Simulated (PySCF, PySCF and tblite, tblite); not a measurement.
**C₃H₂F₄: telling isomers apart by computed NMR**

Can the signals of one isomer of C₃H₂F₄ be assigned among several candidates?

Programs: PySCF 2.14.0 with density-fitted response routines of our own, and tblite 0.8.0. All values are computed, except where a source is named. Atoms count from 0 throughout.

### 1 The starting structure

9 atoms, charge 0, multiplicity 1; geometry from: MMFF94s geometry. This is the first candidate.

Bonds of the start (Å): C1–C2 1.32, C1–H7 1.08, C2–C3 1.49, C2–H8 1.08, C3–F4 1.34, C3–F5 1.36, C3–F6 1.36, F0–C1 1.36.

### 2 GFN2-xTB relaxation, isomer A, conformer 1

Job settings and geometry (Å):

```
{"job": {"xc": "GFN2-xTB", "basis": "xTB", "kind": "relax"}, "charge": 0, "multiplicity": 1}
F      2.596500     0.075700     0.133900
C      1.321900    -0.371300     0.016000
C      0.296900     0.454200     0.062700
C     -1.130400     0.049500    -0.062000
F     -1.730500     0.621700    -1.112800
F     -1.841900     0.401600     1.041900
F     -1.273000    -1.295400    -0.201300
H      1.308500    -1.446900    -0.081100
H      0.465600     1.517100     0.177600
```

Command:

```
OMP_NUM_THREADS=1 python ens_run.py task.json out
```

This one command runs the whole study; its stages follow in the order run.

Output:

```text
step      E/eV     max force
  0    -716.88230    1.091
  1    -716.91043    0.633
  2    -716.91585    0.333
  3    -716.91869    0.141
  4    -716.92017    0.114
  5    -716.92076    0.089
  6    -716.92163    0.075
  7    -716.92229    0.090
  8    -716.92296    0.090
  9    -716.92354    0.073
 10    -716.92407    0.073
 11    -716.92449    0.063
 12    -716.92489    0.069
 13    -716.92530    0.069
 14    -716.92562    0.044
 15    -716.92578    0.027
 16    -716.92578    0.027
 17    -716.92582    0.024
 18    -716.92591    0.026
 19    -716.92594    0.023
 20    -716.92597    0.015
 21    -716.92599    0.012
 22    -716.92600    0.010
 23    -716.92601    0.006
 24    -716.92602    0.006
 25    -716.92602    0.004
 26    -716.92602    0.004
```

Relaxing gained 0.044 eV and moved the atoms by 0.04 Å on average (rms).

### 3 Shieldings, isomer A, conformer 1: KT3/pcSseg-1 in dichloromethane

Job settings and geometry (Å):

```
{"job": {"xc": "KT3", "basis": "pcSseg-1", "solvent": "dichloromethane", "kind": "nmr", "pop": true}, "charge": 0, "multiplicity": 1}
F      2.576599     0.045042     0.130027
C      1.321873    -0.365816     0.025128
C      0.312134     0.486134     0.062569
C     -1.107883     0.038741    -0.054092
F     -1.722191     0.599721    -1.107319
F     -1.827772     0.378725     1.026426
F     -1.232389    -1.287198    -0.197772
H      1.240345    -1.438731    -0.089070
H      0.452845     1.549376     0.178923
```

Output:

```text
coarse grid: 8848 points
cycle   1  E = -521.0013529270  dE =  1.119e+00  |g| = 1.182e+00  |ddm| = 2.662e+00
cycle   2  E = -520.5369276754  dE =  4.644e-01  |g| = 2.106e+00  |ddm| = 1.845e+00
cycle   3  E = -521.2062150427  dE = -6.693e-01  |g| = 1.686e-01  |ddm| = 1.307e+00
cycle   4  E = -521.2102793133  dE = -4.064e-03  |g| = 1.107e-01  |ddm| = 2.105e-01
cycle   5  E = -521.2129274404  dE = -2.648e-03  |g| = 3.196e-02  |ddm| = 1.024e-01
cycle   6  E = -521.2131766776  dE = -2.492e-04  |g| = 8.097e-03  |ddm| = 2.884e-02
cycle   7  E = -521.2131895145  dE = -1.284e-05  |g| = 2.770e-03  |ddm| = 6.341e-03
cycle   8  E = -521.2131907465  dE = -1.232e-06  |g| = 5.717e-04  |ddm| = 1.859e-03
final grid: 90784 points
cycle   9  E = -521.3699243055  dE = -1.489e-04  |g| = 4.556e-02  |ddm| = 6.170e-02
cycle  10  E = -521.3692599989  dE =  6.643e-04  |g| = 7.948e-02  |ddm| = 7.169e-02
cycle  11  E = -521.3702016541  dE = -9.417e-04  |g| = 7.076e-03  |ddm| = 5.018e-02
cycle  12  E = -521.3702130041  dE = -1.135e-05  |g| = 1.526e-03  |ddm| = 6.414e-03
cycle  13  E = -521.3702135616  dE = -5.575e-07  |g| = 2.999e-04  |ddm| = 1.200e-03
cycle  14  E = -521.3702135760  dE = -1.436e-08  |g| = 1.561e-04  |ddm| = 2.606e-04
cycle  15  E = -521.3702135800  dE = -4.021e-09  |g| = 1.203e-05  |ddm| = 9.715e-05
cycle  16  E = -521.3702135800  dE = -2.137e-11  |g| = 3.422e-06  |ddm| = 9.090e-06
converged SCF energy = -521.3702135800

GIAO shielding tensors (ppm)
atom      isotropic    diamagn.    paramagn.     s11        s22        s33       span
  0 F      272.004     470.584    -198.580    165.707    239.897    410.410    244.703
  1 C       26.940     250.369    -223.429    -56.921     55.359     82.381    139.302
  2 C       84.296     258.854    -174.558      2.335    108.239    142.314    139.979
  3 C       54.480     241.314    -186.834     50.331     53.100     60.010      9.679
  4 F      233.838     474.052    -240.214    152.436    223.331    325.746    173.310
  5 F      233.819     474.069    -240.250    152.399    223.342    325.716    173.317
  6 F      259.409     476.248    -216.839    173.794    252.556    351.879    178.085
  7 H       24.091      29.837      -5.746     21.155     22.942     28.175      7.021
  8 H       26.039      30.291      -4.252     24.233     25.876     28.008      3.775
```

It took 9.7 s on 1 thread of Intel Xeon at 2.60GHz, shared host.

In short: HOMO -7.05 eV, LUMO -1.38 eV; dipole 1.43 D.

### 4 Single-point energy, isomer A, conformer 1: PBE0/def2-SVP in dichloromethane

The job, as its differences from that of step 3:

```diff
@@ -1,2 +1,2 @@
-{"job": {"xc": "KT3", "basis": "pcSseg-1", "solvent": "dichloromethane", "kind": "nmr", "pop": true}, "charge": 0, "multiplicity": 1}
+{"job": {"xc": "PBE0", "basis": "def2-SVP", "solvent": "dichloromethane", "kind": "sp"}, "charge": 0, "multiplicity": 1}
 F      2.576599     0.045042     0.130027
```

Output:

```text
coarse grid: 8848 points
cycle   1  E = -513.7509183036  dE =  1.106e+00  |g| = 9.490e-01  |ddm| = 3.191e+00
cycle   2  E = -513.6166008360  dE =  1.343e-01  |g| = 1.335e+00  |ddm| = 1.627e+00
cycle   3  E = -513.9064074030  dE = -2.898e-01  |g| = 7.107e-02  |ddm| = 9.885e-01
cycle   4  E = -513.9070125409  dE = -6.051e-04  |g| = 4.522e-02  |ddm| = 9.250e-02
cycle   5  E = -513.9074808665  dE = -4.683e-04  |g| = 9.095e-03  |ddm| = 4.587e-02
cycle   6  E = -513.9074990100  dE = -1.814e-05  |g| = 2.298e-03  |ddm| = 9.797e-03
cycle   7  E = -513.9075001516  dE = -1.142e-06  |g| = 5.574e-04  |ddm| = 2.176e-03
final grid: 90784 points
cycle   8  E = -513.9753523912  dE = -2.721e-05  |g| = 6.669e-03  |ddm| = 1.917e-02
cycle   9  E = -513.9753463350  dE =  6.056e-06  |g| = 9.162e-03  |ddm| = 1.191e-02
cycle  10  E = -513.9753612211  dE = -1.489e-05  |g| = 6.711e-04  |ddm| = 6.820e-03
cycle  11  E = -513.9753613079  dE = -8.677e-08  |g| = 2.030e-04  |ddm| = 8.124e-04
cycle  12  E = -513.9753613154  dE = -7.522e-09  |g| = 7.926e-05  |ddm| = 2.454e-04
cycle  13  E = -513.9753613169  dE = -1.512e-09  |g| = 1.550e-05  |ddm| = 7.748e-05
cycle  14  E = -513.9753613170  dE = -4.570e-11  |g| = 4.917e-06  |ddm| = 1.429e-05
converged SCF energy = -513.9753613170
```

It took 3.6 s on 1 thread of Intel Xeon at 2.60GHz, shared host.

In short: HOMO -8.26 eV, LUMO -0.28 eV; dipole 1.44 D.

### 5 Averages, isomer A: properties at KT3/pcSseg-1 in dichloromethane

Job settings and geometry (Å):

```
{"job": {"study": "conf", "smiles": "F/C=C/C(F)(F)F", "search": {"seed": 9098, "n_embed": 45, "ff_keep": 10, "window": 2.5, "nmax": 6, "temps": [250, 298.15, 350], "t_ref": 298.15, "order": 0.002}, "level": {"nmr": {"xc": "KT3", "basis": "pcSseg-1", "solvent": "dichloromethane"}, "sp": {"xc": "PBE0", "basis": "def2-SVP", "solvent": "dichloromethane"}}, "kind": "conf"}, "charge": 0, "multiplicity": 1}
F      2.576599     0.045042     0.130027
C      1.321873    -0.365816     0.025128
C      0.312134     0.486134     0.062569
C     -1.107883     0.038741    -0.054092
F     -1.722191     0.599721    -1.107319
F     -1.827772     0.378725     1.026426
F     -1.232389    -1.287198    -0.197772
H      1.240345    -1.438731    -0.089070
H      0.452845     1.549376     0.178923
```

Output:

```text
conformer  sym    E(xTB)   E(DFT)   G(298.15 K)  weight  dipole/D
    1     Cs      0.000    0.000    0.000   1.0000    1.437

mean shielding (ppm) by class
class atoms           250 K   298.15 K      350 K
  0 F  0            272.004    272.004    272.004
  1 C  1              26.94      26.94      26.94
  2 C  2             84.296     84.296     84.296
  3 C  3              54.48      54.48      54.48
  4 F  4,5,6        242.355    242.355    242.355
  5 H  7             24.091     24.091     24.091
  6 H  8             26.039     26.039     26.039
```

The search (ETKDG and KDG, MMFF94s, GFN2-xTB) embedded 45 structures, kept 1 distinct ones after the force field and 1 after xTB; 1 was carried on (window 2.5 kcal/mol at the search's own energies). Energies: PBE0/def2-SVP in dichloromethane with D3(BJ).

The conformers at 298 K:

```
no.  group  mirror pair  ΔE xTB  ΔE DFT    ΔG  weight (%)  μ (D)     A, B, C (GHz)
  1     Cs           no    0.00    0.00  0.00       100.0   1.44  5.40, 1.45, 1.43
```

Energies in kcal/mol. ΔG holds xTB vibrations and rotation, symmetry numbers and mirror pairs.

Shifts against references run at the same level (¹³C TMS 185.4, ¹H TMS 31.74 ppm of shielding), by class of atoms, at 298 K:

| atoms | environment | average |
| --- | --- | --- |
| C1 | alkene CH | 158.5 |
| C3 | CF3 carbon | 130.9 |
| C2 | alkene CH | 101.1 |
| H7 | hydrogen on an alkene CH | 7.65 |
| H8 | hydrogen on an alkene CH | 5.70 |
| F4, F5, F6 | fluorine of a CF3 group | 242.4 (σ) |
| F0 | vinylic fluorine | 272.0 (σ) |

Effective distances for nuclear Overhauser effects, ⟨r⁻⁶⟩^(−1/6) over all pairs of two classes (Å): H7···H8 3.10.

### 6 GFN2-xTB relaxation, isomer B, conformer 1

Job settings and geometry (Å):

```
{"job": {"xc": "GFN2-xTB", "basis": "xTB", "kind": "relax"}, "charge": 0, "multiplicity": 1}
F      1.271000     1.562500     0.535300
C      1.371700     0.274800     0.186600
C      0.330300    -0.489200    -0.100500
C     -1.095800    -0.035600    -0.121200
F     -1.646800    -0.217100    -1.333100
F     -1.840600    -0.781800     0.749200
F     -1.271300     1.259500     0.218900
H      2.416900    -0.039600     0.209400
H      0.478100    -1.527500    -0.369700
```

Output:

```text
step      E/eV     max force
  0    -716.79237    0.783
  1    -716.81254    0.394
  2    -716.81699    0.295
  3    -716.81894    0.123
  4    -716.81968    0.092
  5    -716.82008    0.075
  6    -716.82047    0.071
  7    -716.82070    0.045
  8    -716.82087    0.047
  9    -716.82103    0.040
 10    -716.82117    0.033
 11    -716.82117    0.033
 12    -716.82123    0.028
 13    -716.82132    0.035
 14    -716.82137    0.039
 15    -716.82144    0.030
 16    -716.82148    0.018
 17    -716.82152    0.017
 18    -716.82155    0.020
 19    -716.82159    0.020
 20    -716.82162    0.018
 21    -716.82165    0.013
 22    -716.82166    0.010
 23    -716.82167    0.007
 24    -716.82167    0.004
```

Relaxing gained 0.029 eV and moved the atoms by 0.02 Å on average (rms).

### 7 Shieldings, isomer B, conformer 1: KT3/pcSseg-1 in dichloromethane

Job settings and geometry (Å):

```
{"job": {"xc": "KT3", "basis": "pcSseg-1", "solvent": "dichloromethane", "kind": "nmr", "pop": false}, "charge": 0, "multiplicity": 1}
F      1.291887     1.564022     0.534585
C      1.376722     0.287593     0.199792
C      0.337391    -0.473382    -0.099557
C     -1.096871    -0.037301    -0.113038
F     -1.643560    -0.220509    -1.329295
F     -1.831920    -0.776272     0.738512
F     -1.297472     1.237868     0.211437
H      2.398262    -0.068318     0.196873
H      0.479123    -1.507707    -0.364491
```

Output:

```text
coarse grid: 8848 points
cycle   1  E = -520.9994040247  dE =  1.119e+00  |g| = 1.183e+00  |ddm| = 2.686e+00
cycle   2  E = -520.5472433266  dE =  4.522e-01  |g| = 2.090e+00  |ddm| = 1.853e+00
cycle   3  E = -521.2052417180  dE = -6.580e-01  |g| = 1.584e-01  |ddm| = 1.301e+00
cycle   4  E = -521.2086846315  dE = -3.443e-03  |g| = 1.085e-01  |ddm| = 2.071e-01
cycle   5  E = -521.2113122932  dE = -2.628e-03  |g| = 3.150e-02  |ddm| = 1.038e-01
cycle   6  E = -521.2115518189  dE = -2.395e-04  |g| = 7.482e-03  |ddm| = 2.932e-02
cycle   7  E = -521.2115625459  dE = -1.073e-05  |g| = 2.798e-03  |ddm| = 6.172e-03
cycle   8  E = -521.2115637998  dE = -1.254e-06  |g| = 5.459e-04  |ddm| = 1.977e-03
final grid: 90784 points
cycle   9  E = -521.3678863758  dE = -1.467e-04  |g| = 4.549e-02  |ddm| = 5.895e-02
cycle  10  E = -521.3672378530  dE =  6.485e-04  |g| = 7.885e-02  |ddm| = 7.411e-02
cycle  11  E = -521.3681638850  dE = -9.260e-04  |g| = 6.880e-03  |ddm| = 5.194e-02
cycle  12  E = -521.3681746522  dE = -1.077e-05  |g| = 1.456e-03  |ddm| = 6.402e-03
cycle  13  E = -521.3681751536  dE = -5.014e-07  |g| = 3.099e-04  |ddm| = 1.146e-03
cycle  14  E = -521.3681751692  dE = -1.557e-08  |g| = 1.509e-04  |ddm| = 2.613e-04
cycle  15  E = -521.3681751730  dE = -3.754e-09  |g| = 1.282e-05  |ddm| = 1.029e-04
cycle  16  E = -521.3681751730  dE = -2.865e-11  |g| = 2.218e-06  |ddm| = 1.141e-05
converged SCF energy = -521.3681751730

GIAO shielding tensors (ppm)
atom      isotropic    diamagn.    paramagn.     s11        s22        s33       span
  0 F      268.652     474.363    -205.711    148.201    219.751    438.005    289.804
  1 C       30.833     246.348    -215.515    -47.376     56.334     83.542    130.918
  2 C       86.036     260.535    -174.498      0.870    116.188    141.051    140.181
  3 C       55.351     240.193    -184.843     50.487     57.522     58.043      7.556
  4 F      230.360     474.173    -243.813    150.265    214.506    326.307    176.042
  5 F      230.366     474.187    -243.821    150.302    214.531    326.266    175.964
  6 F      254.253     475.623    -221.370    175.720    248.830    338.208    162.488
  7 H       24.633      27.908      -3.275     21.720     25.704     26.474      4.754
  8 H       26.566      30.864      -4.298     25.036     25.899     28.763      3.727
```

Run time: 8.3 s. Hardware: 1 thread of Intel Xeon at 2.60GHz, shared host.

In short: HOMO -7.04 eV, LUMO -1.36 eV; dipole 3.28 D.

### 8 Single-point energy, isomer B, conformer 1: PBE0/def2-SVP in dichloromethane

The job, as its differences from that of step 7:

```diff
@@ -1,2 +1,2 @@
-{"job": {"xc": "KT3", "basis": "pcSseg-1", "solvent": "dichloromethane", "kind": "nmr", "pop": false}, "charge": 0, "multiplicity": 1}
+{"job": {"xc": "PBE0", "basis": "def2-SVP", "solvent": "dichloromethane", "kind": "sp"}, "charge": 0, "multiplicity": 1}
 F      1.291887     1.564022     0.534585
```

Output:

```text
coarse grid: 8848 points
cycle   1  E = -513.7491548890  dE =  1.104e+00  |g| = 9.494e-01  |ddm| = 3.202e+00
cycle   2  E = -513.6196030156  dE =  1.296e-01  |g| = 1.325e+00  |ddm| = 1.602e+00
cycle   3  E = -513.9047208236  dE = -2.851e-01  |g| = 6.823e-02  |ddm| = 9.644e-01
cycle   4  E = -513.9052702435  dE = -5.494e-04  |g| = 4.372e-02  |ddm| = 8.895e-02
cycle   5  E = -513.9057162586  dE = -4.460e-04  |g| = 9.321e-03  |ddm| = 4.512e-02
cycle   6  E = -513.9057354616  dE = -1.920e-05  |g| = 2.137e-03  |ddm| = 1.037e-02
cycle   7  E = -513.9057364173  dE = -9.558e-07  |g| = 4.984e-04  |ddm| = 2.033e-03
final grid: 90784 points
cycle   8  E = -513.9732218392  dE = -2.618e-05  |g| = 6.550e-03  |ddm| = 1.706e-02
cycle   9  E = -513.9732160436  dE =  5.796e-06  |g| = 8.987e-03  |ddm| = 1.160e-02
cycle  10  E = -513.9732303391  dE = -1.430e-05  |g| = 6.634e-04  |ddm| = 6.853e-03
cycle  11  E = -513.9732304257  dE = -8.664e-08  |g| = 2.059e-04  |ddm| = 8.387e-04
cycle  12  E = -513.9732304339  dE = -8.138e-09  |g| = 7.813e-05  |ddm| = 2.544e-04
cycle  13  E = -513.9732304353  dE = -1.462e-09  |g| = 1.426e-05  |ddm| = 7.395e-05
cycle  14  E = -513.9732304354  dE = -3.865e-11  |g| = 5.066e-06  |ddm| = 1.429e-05
converged SCF energy = -513.9732304354
```

Run time: 3.5 s. Hardware: 1 thread of Intel Xeon at 2.60GHz, shared host.

This run: HOMO -8.24 eV, LUMO -0.27 eV; dipole 3.39 D.

### 9 Averages, isomer B: properties at KT3/pcSseg-1 in dichloromethane

Job settings and geometry (Å):

```
{"job": {"study": "conf", "smiles": "F/C=C\\C(F)(F)F", "search": {"seed": 9098, "n_embed": 45, "ff_keep": 10, "window": 2.5, "nmax": 6, "temps": [250, 298.15, 350], "t_ref": 298.15, "order": 0.002}, "level": {"nmr": {"xc": "KT3", "basis": "pcSseg-1", "solvent": "dichloromethane"}, "sp": {"xc": "PBE0", "basis": "def2-SVP", "solvent": "dichloromethane"}}, "kind": "conf"}, "charge": 0, "multiplicity": 1}
F      1.291887     1.564022     0.534585
C      1.376722     0.287593     0.199792
C      0.337391    -0.473382    -0.099557
C     -1.096871    -0.037301    -0.113038
F     -1.643560    -0.220509    -1.329295
F     -1.831920    -0.776272     0.738512
F     -1.297472     1.237868     0.211437
H      2.398262    -0.068318     0.196873
H      0.479123    -1.507707    -0.364491
```

Output:

```text
conformer  sym    E(xTB)   E(DFT)   G(298.15 K)  weight  dipole/D
    1     Cs      0.000    0.000    0.000   1.0000    3.394

mean shielding (ppm) by class
class atoms           250 K   298.15 K      350 K
  0 F  0            268.652    268.652    268.652
  1 C  1             30.833     30.833     30.833
  2 C  2             86.036     86.036     86.036
  3 C  3             55.351     55.351     55.351
  4 F  4,5,6        238.326    238.326    238.326
  5 H  7             24.633     24.633     24.633
  6 H  8             26.566     26.566     26.566
```

The search (ETKDG and KDG, MMFF94s, GFN2-xTB) embedded 45 structures, kept 1 distinct ones after the force field and 1 after xTB; 1 was carried on (window 2.5 kcal/mol at the search's own energies). Energies: PBE0/def2-SVP in dichloromethane with D3(BJ).

The conformers at 298 K:

```csv
no.,group,mirror pair,ΔE xTB,ΔE DFT,ΔG,weight (%),μ (D),"A, B, C (GHz)"
1,Cs,no,0.00,0.00,0.00,100.0,3.39,"4.81, 1.86, 1.75"
```

Energies in kcal/mol. ΔG holds xTB vibrations and rotation, symmetry numbers and mirror pairs.

Shifts against references run at the same level (¹³C TMS 185.4, ¹H TMS 31.74 ppm of shielding), by class of atoms, at 298 K:

```
     atoms               environment    average
        C1                 alkene CH      154.6
        C3                CF3 carbon      130.1
        C2                 alkene CH       99.4
        H7  hydrogen on an alkene CH       7.11
        H8  hydrogen on an alkene CH       5.18
F4, F5, F6   fluorine of a CF3 group  238.3 (σ)
        F0          vinylic fluorine  268.7 (σ)
```

Effective distances for nuclear Overhauser effects, ⟨r⁻⁶⟩^(−1/6) over all pairs of two classes (Å): H7···H8 2.46.

### 10 Shieldings, isomer A, conformer 1: X3LYP/pcSseg-1 in benzene

Job settings and geometry (Å):

```
{"job": {"xc": "X3LYP", "basis": "pcSseg-1", "solvent": "benzene", "kind": "nmr", "pop": false}, "charge": 0, "multiplicity": 1}
F      2.560801     0.050092     0.129726
C      1.314217    -0.370891     0.024337
C      0.305464     0.484372     0.062039
C     -1.116222     0.041246    -0.054275
F     -1.717184     0.603204    -1.109205
F     -1.823074     0.381589     1.029420
F     -1.213170    -1.285917    -0.196589
H      1.244868    -1.446992    -0.089770
H      0.457862     1.549291     0.179138
```

Output:

```text
coarse grid: 8848 points
cycle   1  E = -514.4555807194  dE =  1.156e+00  |g| = 9.767e-01  |ddm| = 2.644e+00
cycle   2  E = -514.2863964130  dE =  1.692e-01  |g| = 1.476e+00  |ddm| = 1.201e+00
cycle   3  E = -514.6077824044  dE = -3.214e-01  |g| = 8.010e-02  |ddm| = 7.452e-01
cycle   4  E = -514.6084604711  dE = -6.781e-04  |g| = 5.529e-02  |ddm| = 8.675e-02
cycle   5  E = -514.6091034850  dE = -6.430e-04  |g| = 1.300e-02  |ddm| = 4.490e-02
cycle   6  E = -514.6091386512  dE = -3.517e-05  |g| = 3.023e-03  |ddm| = 1.138e-02
cycle   7  E = -514.6091404820  dE = -1.831e-06  |g| = 8.032e-04  |ddm| = 2.357e-03
final grid: 90784 points
cycle   8  E = -514.6739697828  dE = -3.004e-05  |g| = 6.833e-03  |ddm| = 1.664e-02
cycle   9  E = -514.6739617204  dE =  8.062e-06  |g| = 1.009e-02  |ddm| = 8.921e-03
cycle  10  E = -514.6739772080  dE = -1.549e-05  |g| = 6.354e-04  |ddm| = 5.374e-03
cycle  11  E = -514.6739772740  dE = -6.594e-08  |g| = 2.214e-04  |ddm| = 6.282e-04
cycle  12  E = -514.6739772820  dE = -8.074e-09  |g| = 8.686e-05  |ddm| = 2.087e-04
cycle  13  E = -514.6739772838  dE = -1.778e-09  |g| = 1.594e-05  |ddm| = 6.768e-05
cycle  14  E = -514.6739772838  dE = -4.411e-11  |g| = 6.016e-06  |ddm| = 1.166e-05
converged SCF energy = -514.6739772838

GIAO shielding tensors (ppm)
atom      isotropic    diamagn.    paramagn.     s11        s22        s33       span
  0 F      286.053     470.418    -184.365    181.458    251.138    425.564    244.106
  1 C       12.322     249.703    -237.381    -88.138     47.199     77.905    166.043
  2 C       69.467     259.329    -189.862    -25.526     97.330    136.597    162.123
  3 C       48.724     239.348    -190.624     45.341     46.644     54.186      8.845
  4 F      244.288     473.158    -228.870    160.076    240.988    331.798    171.722
  5 F      244.257     473.176    -228.919    160.021    240.969    331.782    171.761
  6 F      267.421     475.697    -208.276    179.502    265.891    356.869    177.366
  7 H       24.078      29.585      -5.507     21.169     22.555     28.509      7.340
  8 H       25.895      30.080      -4.185     24.149     25.220     28.316      4.166
```

It took 9.1 s on 1 thread of Intel Xeon at 2.60GHz, shared host.

This run: HOMO -8.20 eV, LUMO -0.62 eV; dipole 1.26 D.

(Part 1 of 2 ends here.)
